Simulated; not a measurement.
# In2O3: one candidate of a structure search, part 3 of 3

The task: take a trial cell of In2O3 to zero force and stress.

DFT PBE, scalar-relativistic, plane waves, PAW.

### Step 5. Final relaxation

The end of the coarse run is made exact in the group found at a tolerance of 0.06 Å and reduced to its primitive cell. The moments had died out, so spin is switched off.

The input, input.yaml:

```yaml
crystal:
  lattice:
    - [1.7745146132, 1.0245164896, 6.3901239522]
    - [-1.7745146132, 1.0245164896, 6.3901239522]
    - [0.0, -2.0490329792, 6.3901239522]
  atoms:
    - { symbol: In, position: [0.3684149729, 0.3684149729, 0.3684149729] }
    - { symbol: In, position: [0.8705552412, 0.8705552412, 0.8705552412] }
    - { symbol: O, position: [0.0266201782, 0.0266201782, 0.0266201782] }
    - { symbol: O, position: [0.2522362326, 0.2522362326, 0.2522362326] }
    - { symbol: O, position: [0.4814416652, 0.4814416652, 0.4814416652] }
basis:
  ecutwfc: 420
kpoints:
  mp_grid: { grid: [12, 12, 12] }
hamiltonian:
  xc: pbe
scf:
  occupations: { method: gaussian, width: 0.02 }
output:
  forces: true
  stress: true
  eigenvalues: true
  write_density: true
  write_potential: true
  elf: true
  volumetric_format: npy
relax:
  adjacent_minimum: "off"
  f_tol: 0.01
  max_steps: 80
  cell: { stress_tol: 0.05 }
```

On the command line:

```console
$ dft run input.yaml --threads 1 --pin off --max-ram 2560MiB --backend cpu --events-out ev --progress --plain --runs-dir out
```

The program printed:

```text
Warning: RAYON_NUM_THREADS=1 ignored (pool sized by the plan → 1); use --threads N
basis.fft_grid_basis auto: the FFT boxes are laid along the combinations [[1, -1, 0], [0, 1, 0], [0, -1, 1]] of the cell's own vectors, 3.549, 6.711 and 3.549 Å long. The dense box has 24×45×24 points. Along the cell's own vectors, as sized, it would have 45×45×45, 3.52 times as many. Of the 6 symmetry operations that the crystal satisfies within crystal.symmetry.tolerance (time reversal apart; of a slab, those that keep its plane) the dense box along the cell's own vectors carries 6, and the one as laid loses 4 of those. basis.fft_grid_basis: typed keeps the cell's own vectors: state it where this run's energies or levels are differenced outside the engine with another run's, or held beside a run that keeps those vectors. Those combinations have planes normal to reciprocal vector 3, as the cell's own vectors have. Each planar average written beside output.write_density, output.write_potential has a row for each plane of the box: 24. The volumetric files lie along those combinations, not along the cell's own vectors: a cube or XSF file states them, and fields.json those of NumPy files.
Engine: dft, x86_64-unknown-linux-gnu
Pseudopotentials: kind: paw
Pseudopotential: In, paw, valence charge 13, recommended cutoff 420 eV (normal), In.paw
Pseudopotential: O, paw, valence charge 6, recommended cutoff 420 eV (normal), O.paw
Functional definition: PBE
  parameter kappa = 0.804
  parameter beta = 0.06672455060314922
  exchange = pbe_x(kappa = kappa, mu = beta*pi^2/3)
  correlation = pbe_c(beta = beta)
Crystal: 5 atoms, lattice volume = 69.704 Å³
Basis set: ecut = 420 eV, 1335 PW (Γ), FFT grids on a1−a2, a2, −a2+a3, exchange–correlation on 48×90×48 points (8 copies of the dense FFT grid, shifted against one another)
Bands: 27, of which v1, the nominal top of the filled ones, is band 22 counted from 1 (21 counted from 0)
Symmetry: 6 space group operations
Space group: R3m (ITA 160), of the structure as read, at distance tolerance 4.1e-5 Å
k-points: 189 of 1728 (time reversal used)
Non-local potential: In, projectors of the file, l = 0: 2, l = 1: 2, l = 2: 2, l = 3: 2
Non-local potential: O, projectors of the file, l = 0: 2, l = 1: 2, l = 2: 1
PAW form: soft (Blöchl's): semilocal exchange-correlation on the pseudo side does not see the compensation charge
PAW one-centre angular grid: In, 590 points (default); XC on 64 Gauss nodes
PAW one-centre angular grid: O, 110 points (default); XC on 64 Gauss nodes
Initial density: superposition of atomic densities (neutral atoms: chi_scale 0, normalization atom), corrected by the library's trained network
Initial wavefunctions: pseudopotential atomic-orbital guess
Functional: x = pbe(κ = 0.804, μ = 0.2195149727645171), c = pbe(β = 0.06672455060314922)
SCF iter   1: F=—  HF=-12897.909728 eV  |F-HF|=—  |Δ(HF+E_count)|=         —  Δρ=2.01e-3  dr2=5.34e-3  ethr=1.77e-3  ⟨swp⟩=6.3  Hψ=22230  notcnv=0
preconditioner: auto → Resta (q_TF=auto, 2.527 Å⁻¹)  ε∞=4.6  [insulator: Δε(μ)=0.446 eV  Ē_g=15.594 eV  σ=0.020 eV  W_gap=1.00  n_scr=22 (ndim 8)  ℏωp=29.5 eV  f_vac=0.042  D(μ)=0.00/eV (n_scr^D=0)  ε∞_Penn≈4.6]
SCF iter   2: F=—  HF=-12897.909307 eV  |F-HF|=—  |Δ(HF+E_count)|=   4.21e-4  Δρ=9.23e-4  dr2=1.08e-3  ethr=1.21e-5  ⟨swp⟩=2.1  Hψ=9209  notcnv=0  defer=189
SCF iter   3: F=—  HF=-12897.909300 eV  |F-HF|=—  |Δ(HF+E_count)|=   6.39e-6  Δρ=4.42e-4  dr2=3.04e-4  ethr=2.45e-6  ⟨swp⟩=2.0  Hψ=7212  notcnv=0  defer=189
SCF iter   4: F=—  HF=-12897.909287 eV  |F-HF|=—  |Δ(HF+E_count)|=   1.34e-5  Δρ=1.92e-4  dr2=1.82e-5  ethr=6.91e-7  ⟨swp⟩=2.0  Hψ=6464  notcnv=0  defer=189
SCF iter   5: F=—  HF=-12897.909268 eV  |F-HF|=—  |Δ(HF+E_count)|=   1.91e-5  Δρ=7.48e-5  dr2=2.84e-6  ethr=4.15e-8  ⟨swp⟩=2.0  Hψ=9006  notcnv=0  defer=189
SCF iter   6: F=—  HF=-12897.909270 eV  |F-HF|=—  |Δ(HF+E_count)|=   1.99e-6  Δρ=2.29e-5  dr2=3.36e-7  ethr=6.45e-9  ⟨swp⟩=2.0  Hψ=6505  notcnv=0  defer=189
SCF iter   7: F=-12897.909270 eV  HF=-12897.909270 eV  |F-HF|=7.35e-9  |Δ(HF+E_count)|=   4.26e-7  Δρ=6.87e-6  dr2=3.59e-8  ethr=2.27e-10  ⟨swp⟩=11.9  Hψ=38172  notcnv=0
SCF 1 converged in 7 iterations: F = -12897.909270 eV  dr2 = 3.59e-8
relax step   1: F+E_penalty+E_count = -12897.90927001 eV  Δ(F+E_penalty+E_count) = +0.000e0 eV  max|allowed force component| = 6.156e-3 eV/Å  Δτ_max = 0.0000 Å  P = +0.015 GPa  Ω = 69.704 Å³  (7 SCF iters, dr2 threshold 1.00e-7 eV, accepted)
Crystal: 5 atoms, lattice volume = 69.719 Å³
Initial density: handed on by an earlier stage of this run
Initial wavefunctions: those handed on with the density
iter 1 solved again at ethr=6.21e-9 eV; its pass at ethr=3.10e-3 eV (dr2=2.73e-6 eV) is discarded
SCF iter   1: F=—  HF=-12897.909234 eV  |F-HF|=—  |Δ(HF+E_count)|=         —  Δρ=7.65e-5  dr2=2.40e-6  ethr=6.21e-9  ⟨swp⟩=2.0  Hψ=25406  notcnv=0
preconditioner: auto → Resta (q_TF=auto, 2.527 Å⁻¹)  ε∞=4.6  [insulator: Δε(μ)=0.477 eV  Ē_g=15.596 eV  σ=0.020 eV  W_gap=1.00  n_scr=22 (ndim 8)  ℏωp=29.5 eV  f_vac=0.041  D(μ)=0.00/eV (n_scr^D=0)  ε∞_Penn≈4.6]
SCF iter   2: F=—  HF=-12897.909213 eV  |F-HF|=—  |Δ(HF+E_count)|=   2.04e-5  Δρ=3.29e-5  dr2=6.07e-7  ethr=5.46e-9  ⟨swp⟩=2.0  Hψ=9003  notcnv=0
SCF iter   3: F=—  HF=-12897.909213 eV  |F-HF|=—  |Δ(HF+E_count)|=   9.45e-8  Δρ=1.85e-5  dr2=2.28e-7  ethr=1.38e-9  ⟨swp⟩=2.0  Hψ=8229  notcnv=0
SCF iter   4: F=—  HF=-12897.909213 eV  |F-HF|=—  |Δ(HF+E_count)|=   2.76e-8  Δρ=4.78e-6  dr2=3.92e-8  ethr=5.19e-10  ⟨swp⟩=2.0  Hψ=6458  notcnv=0
SCF iter   5: F=-12897.909213 eV  HF=-12897.909213 eV  |F-HF|=9.68e-10  |Δ(HF+E_count)|=   3.77e-9  Δρ=2.50e-6  dr2=4.08e-9  ethr=1.60e-11  ⟨swp⟩=5.5  Hψ=29437  notcnv=0
SCF 2 converged in 5 iterations: F = -12897.909213 eV  dr2 = 4.08e-9
relax step   2: F+E_penalty+E_count = -12897.90921337 eV  Δ(F+E_penalty+E_count) = +5.664e-5 eV  max|allowed force component| = 3.286e-3 eV/Å  Δτ_max = 0.0006 Å  P = -0.007 GPa  Ω = 69.719 Å³  energy of the carried Pulay correction = -6.080e-5 eV  (5 SCF iters, dr2 threshold 7.03e-9 eV, accepted)
Initial wavefunctions: pseudopotential atomic-orbital guess (no wavefunctions were taken with the density)
iter 1 solved again at ethr=3.78e-8 eV; its pass at ethr=3.10e-3 eV (dr2=1.67e-5 eV) is discarded
SCF iter   1: F=—  HF=-12897.909296 eV  |F-HF|=—  |Δ(HF+E_count)|=         —  Δρ=6.67e-6  dr2=1.44e-8  ethr=3.78e-8  ⟨swp⟩=3.1  Hψ=36668  notcnv=0
SCF iter   2: F=—  HF=-12897.909278 eV  |F-HF|=—  |Δ(HF+E_count)|=   1.78e-5  Δρ=4.33e-6  dr2=9.18e-9  ethr=3.27e-11  ⟨swp⟩=3.0  Hψ=11346  notcnv=0
SCF iter   3: F=—  HF=-12897.909278 eV  |F-HF|=—  |Δ(HF+E_count)|=  1.56e-10  Δρ=2.28e-6  dr2=1.80e-9  ethr=2.09e-11  ⟨swp⟩=2.0  Hψ=5413  notcnv=0
SCF iter   4: F=—  HF=-12897.909278 eV  |F-HF|=—  |Δ(HF+E_count)|=   1.59e-9  Δρ=8.18e-7  dr2=4.73e-10  ethr=4.09e-12  ⟨swp⟩=2.9  Hψ=9680  notcnv=0
SCF iter   5: F=—  HF=-12897.909278 eV  |F-HF|=—  |Δ(HF+E_count)|=  2.02e-10  Δρ=4.23e-7  dr2=1.16e-10  ethr=1.08e-12  ⟨swp⟩=2.0  Hψ=7108  notcnv=0
SCF iter   6: F=—  HF=-12897.909278 eV  |F-HF|=—  |Δ(HF+E_count)|=  7.28e-12  Δρ=4.05e-7  dr2=5.88e-11  ethr=1.00e-12  ⟨swp⟩=6.0  Hψ=23787  notcnv=0
SCF iter   7: F=-12897.909278 eV  HF=-12897.909278 eV  |F-HF|=7.28e-12  |Δ(HF+E_count)|=  1.82e-11  Δρ=2.40e-7  dr2=1.68e-11  ethr=1.00e-12  ⟨swp⟩=5.9  Hψ=20478  notcnv=0
SCF 3 converged in 7 iterations: F = -12897.909278 eV  dr2 = 1.68e-11
relax step   3: F+E_penalty+E_count = -12897.90927776 eV  Δ(F+E_penalty+E_count) = -6.439e-5 eV  max|allowed force component| = 3.272e-3 eV/Å  Δτ_max = 0.0000 Å  P = -0.006 GPa  Ω = 69.719 Å³  stress off target by 1.01e-2 GPa  SCF on the basis re-selected at this cell (its energy is not comparable with the rows above)  (7 SCF iters)
basis re-selected at this cell: Δ(F+E_penalty+E_count) = -6.439e-5 eV, ΔP = +0.001 GPa vs the last step (what re-selecting the basis moved, of the pressure what is left beyond the Pulay correction that the steps carried, after the strain that the cell walked since its last selection, with what the two solves' SCF thresholds leave and, on support functions, any second-order correction that the steps lacked; it is no measure of the basis error at this ecutwfc). This SCF's stress stands 1.01e-2 GPa from its target on what of the cell is left free (relax.cell.stress_tol is 5.00e-2 GPa) and its largest allowed force component is 3.27e-3 eV/Å (relax.f_tol is 1.00e-2 eV/Å): within both
SCF converged after 7 iterations
Free energy (F): -12897.909278 eV
Harris-Foulkes:  -12897.909278 eV  (|F-HF|=7.28e-12)
Internal energy: -12897.909278 eV  (E = F + TS)
E sigma→0 (E₀):  -12897.909278 eV
Fermi energy:    8.081459 eV
--- Per-component energies (eV) ---
  E_band       = -37.431758
  E_kinetic    = 1012.467521
  E_local      = -3127.977977  (includes V_loc(G=0)·N_el)
  E_nonlocal   = 886.306997
  E_hartree    = 1199.264071
  E_xc         = -647.711911
  E_vxc        = -476.272827  (∫ρ·V_xc dr)
  E_paw        = -8795.078380  (= ΣΔE_a)
  E_vpaw       = -730.490932  (= ΣTr[D̂ρ^β])
  E_aug_tail   = 0.007302  (compensation charges beyond the density's cutoff)
  E_ewald      = -3425.186901
  E_smearing   = -0.000000  (= −TS)
  E_closure    = 0.000000  (closes the sum)
  Σ components = -12897.909278   (vs F -12897.909278, Δ=0.00e0)
--- Forces (eV/Å), atoms counted from 1 ---
  atom   1  In    -0.00000000     0.00000000     0.00277964
  atom   2  In    -0.00000000     0.00000000    -0.00327100
  atom   3  O      0.00000000     0.00000000    -0.00043083
  atom   4  O     -0.00000000     0.00000000    -0.00218895
  atom   5  O      0.00000000    -0.00000000     0.00311723
  max |Σ_I F_I| component: 6.08e-6 eV/Å
--- Stress (GPa, compression-positive) ---
       -0.010091       0.000000      -0.000000
        0.000000      -0.010091      -0.000000
       -0.000000      -0.000000       0.001852
  P = ⅓ Tr σ = -0.0061 GPa (-0.061 kbar)
--- Band table (eV; the first three rows and the last of 189) ---
  k-point 0: bands = ["-9.8534", "-9.1184", "-7.9984", "-4.9422", "-4.9422", "-4.6136", "-4.5775", "-4.5775", "-4.3587", "-4.3587", "-4.2926", "-4.2926", "-3.6836", "4.2627", "4.9706", "6.3111", "6.3111", "7.0394", "7.0394", "7.3017", "7.3017", "7.5383", "8.3189", "12.3536", "13.7740", "18.3869", "18.3869"]
  k-point 1: bands = ["-9.8291", "-9.0892", "-8.0348", "-4.9237", "-4.9172", "-4.6049", "-4.5654", "-4.5235", "-4.3635", "-4.3563", "-4.2957", "-4.2926", "-3.6811", "4.1505", "4.9623", "6.2152", "6.2755", "6.5102", "6.9009", "7.2234", "7.3750", "7.5319", "8.9217", "12.4364", "13.9297", "17.9767", "18.5223"]
  k-point 2: bands = ["-9.7647", "-9.0068", "-8.1296", "-4.8626", "-4.8475", "-4.5679", "-4.5357", "-4.4398", "-4.3763", "-4.3465", "-4.3032", "-4.2445", "-3.6773", "3.8122", "4.9391", "5.6101", "5.9677", "6.3056", "6.6194", "7.0646", "7.4748", "7.5139", "9.9042", "12.6431", "14.3295", "17.1811", "17.8674"]
  k-point 188: bands = ["-9.8162", "-9.0215", "-8.2365", "-4.9406", "-4.9406", "-4.5579", "-4.5579", "-4.4973", "-4.3565", "-4.3565", "-4.3182", "-4.3182", "-3.6318", "4.0698", "5.6191", "6.0310", "6.3844", "6.3844", "6.9423", "6.9423", "7.3230", "7.3230", "10.6408", "10.8016", "13.6983", "18.2981", "18.4149"]
--- Relaxed structure (2 steps of the walk, 2 accepted, 1 SCFs on fresh bases) ---
  F+E_penalty+E_count = -12897.90927776 eV   max|allowed force component| = 3.272e-3 eV/Å   (the final SCF, on the basis selected at the relaxed cell)
  cell:  # Å, volume = 69.7192 Å³
    - [1.774439503435357, 1.0244731249691086, 6.392035528346431]
    - [-1.774439503435357, 1.0244731249691086, 6.392035528346431]
    - [6.394259552983591e-20, -2.0489462499382185, 6.392035528346431]
  atoms:
    - { symbol: In, position: [0.3684047669335296, 0.3684047669335296, 0.3684047669335296] }
    - { symbol: In, position: [0.8705750482598117, 0.8705750482598117, 0.8705750482598116] }
    - { symbol: O, position: [0.02663632389981822, 0.02663632389981822, 0.026636323899818216] }
    - { symbol: O, position: [0.2522413406243599, 0.2522413406243599, 0.2522413406243598] }
    - { symbol: O, position: [0.4814108103824809, 0.4814108103824809, 0.48141081038248085] }
```

Wall time 54 s (1 thread of Intel Xeon 6975P-C (Granite Rapids), shared host); peak memory 0.57 GiB.

The steps of the relaxation:

```csv
step,E - E(step 1) (eV/cell),largest force component (eV/Å),pressure (GPa),volume (Å³)
1,0.0000,0.0062,0.02,69.70
2,0.0001,0.0033,-0.01,69.72
3,0.0000,0.0033,-0.01,69.72
```

Step 1 is the start. Step 3 repeats the geometry before it on a plane-wave basis chosen anew for that cell, so its energy need not be comparable with the rows above.

Lengths and angles in the start's conventional setting:

|  | before | after | change |
| --- | --- | --- | --- |
| a (Å) | 3.549 | 3.549 | 0.0 % |
| b (Å) | 3.549 | 3.549 | 0.0 % |
| c (Å) | 19.170 | 19.176 | 0.0 % |
| volume (Å³/atom) | 13.94 | 13.94 | 0.0 % |
| shortest distance (Å) | 2.055 | 2.055 | 0.0 % |
| space group (0.01 Å) | R3m | R3m | same |

Forces and stress were held to the start's 6 operations: a distortion of lower symmetry was not tested.

The maps below are laid out on this run's own conventional cell (a, b, c = 3.549, 3.549, 19.176 Å).

Density in a lattice plane of the grid's cell (edges 3.55 and 19.18 Å, at 0.000 of the third edge), which holds In and O.

Ten even steps from '0' (0.02 e/Å³) to '9' (8.02 e/Å³):
```
000000
410001
820002
000000
000000
000000
000000
000000
000000
610001
200000
410001
920002
000000
920002
000000
000000
000000
410001
310001
```
Columns run along the first of these edges and rows up along the second, over one cell in 6 and 20 even steps from the bottom left corner. Atoms in the plane (fractional): In at (0.00, 0.37), In at (0.00, 0.87), O at (0.00, 0.03), O at (0.00, 0.25), O at (0.00, 0.48).

ELF in the same plane.

Ten even steps from '0' (0.01) to '9' (0.85):
```
001310
121412
021112
113531
000000
001110
000100
003430
101110
891129
981018
121212
021512
530003
392029
521112
003530
100100
991219
991119
```
Columns run along the first of these edges and rows up along the second, over one cell in 6 and 20 even steps from the bottom left corner. Atoms in the plane (fractional): In at (0.00, 0.37), In at (0.00, 0.87), O at (0.00, 0.03), O at (0.00, 0.25), O at (0.00, 0.48).

Both are smooth fields of the valence electrons: close to the nuclei they are not physical.

Maxima of ELF outside the ion cores: 0.86 beside O, off the lines to its neighbours, 0.7 Å from O; 0.86 in the shell around O, 0.6 Å from O.

### Step 6. Variant: pseudopotentials.kind nc, pseudopotentials.accuracy standard, preconditioner local_kerker

The input, input.yaml:

```yaml
crystal:
  lattice:
    - [1.7744395034, 1.024473125, 6.3920355283]
    - [-1.7744395034, 1.024473125, 6.3920355283]
    - [0.0, -2.0489462499, 6.3920355283]
  atoms:
    - { symbol: In, position: [0.3684047669, 0.3684047669, 0.3684047669] }
    - { symbol: In, position: [0.8705750483, 0.8705750483, 0.8705750483] }
    - { symbol: O, position: [0.0266363239, 0.0266363239, 0.0266363239] }
    - { symbol: O, position: [0.2522413406, 0.2522413406, 0.2522413406] }
    - { symbol: O, position: [0.4814108104, 0.4814108104, 0.4814108104] }
basis:
  ecutwfc: 420
kpoints:
  mp_grid: { grid: [12, 12, 12] }
hamiltonian:
  xc: pbe
  pseudopotentials: { kind: nc, accuracy: standard }
scf:
  occupations: { method: gaussian, width: 0.02 }
  mixing: { preconditioner: local_kerker }
output:
  forces: true
  eigenvalues: true
  stress: true
```

On the command line:

```console
$ dft run input.yaml --threads 1 --pin off --max-ram 2560MiB --backend cpu --events-out ev --progress --plain --runs-dir out
```

The program printed, shortened:

```text
Warning: basis.ecutwfc = 420 eV is below the records' recommended 1142.878222 eV, and the density's cutoff is lower with it unless basis.ecutrho_ratio is high enough to keep the records' density cutoff: compare with a run at a higher cutoff
Warning: RAYON_NUM_THREADS=1 ignored (pool sized by the plan → 1); use --threads N
[...]
Pseudopotentials: kind: nc
Pseudopotential: In, nc, valence charge 13, recommended cutoff 952.398519 eV (normal), In.nc.paw (PseudoDojo's, or run here from an input of PseudoDojo's; its table is named by hamiltonian.pseudopotentials.accuracy)
[...]
Fermi energy:    8.458651 eV
[...]
--- Forces (eV/Å), atoms counted from 1 ---
  atom   1  In     0.00000000    -0.00000000    -0.05887823
  atom   2  In     0.00000000    -0.00000000    -0.31709197
  atom   3  O      0.00000000    -0.00000000    -0.75168286
  atom   4  O      0.00000000    -0.00000000    -0.15841932
  atom   5  O      0.00000000     0.00000000     1.28520249
[...]
--- Stress (GPa, compression-positive) ---
        1.768410       0.000000       0.000000
        0.000000       1.768410       0.000000
        0.000000       0.000000       2.389984
  P = ⅓ Tr σ = 1.9756 GPa (19.756 kbar)
--- Band table (eV; the first three rows and the last of 189) ---
[... band rows left out ...]
[...]
```

It took 19 s on 1 thread of Intel Xeon 6975P-C (Granite Rapids), shared host; peak memory 0.49 GiB.

| run | ending | energy change | pressure (GPa) | gap (eV) | force (eV/Å) | cycles | time |
| --- | --- | --- | --- | --- | --- | --- | --- |
| step 5 | converged | - | 0.0 | 0.48 | 0.00 | - | 54 s |
| variant | converged | not comparable | 2.0 | 0.00 | 1.29 | 10 | 19 s |

After a change of potentials the difference of the totals has no physical meaning; the pressure goes from 0.0 to 2.0 GPa, the gap on the mesh closes (it was 0.48 eV) and the largest force goes from 0.00 to 1.29 eV/Å. The cutoff is far under what these potentials recommend, so these values carry a basis error that can be large.

### Step 7. Results

This closing draws on all 3 parts. Changes of volume or cell count from the first structure of part 1.

```
                                                              quantity                                                                        value
                                symmetry at the end (tolerance 0.02 Å)                                                    space group R3m (No. 160)
                                                     conventional cell  a = 3.549 Å, b = 3.549 Å, c = 19.176 Å, α = 90.00°, β = 90.00°, γ = 120.00°
                                                                volume                                                                13.94 Å³/atom
energy over the elements (uncorrected; H, N, O, F and Cl as molecules)                                                                -1.46 eV/atom
                                                       gap on the mesh                                                                      0.48 eV
```

The space group R3m (No. 160) is kept, and the volume per atom shrinks by 17.6 % from the first guess. It lies below the elements, which doesn't yet make it stable: competing phases were not computed in this session. No finished test with a distortion of lower symmetry is shown, so the end may be a saddle point. Where forces pass 15 eV/Å atoms stand far too close, the PAW spheres overlap strongly and those numbers are rough. Other magnetic orders were not searched.
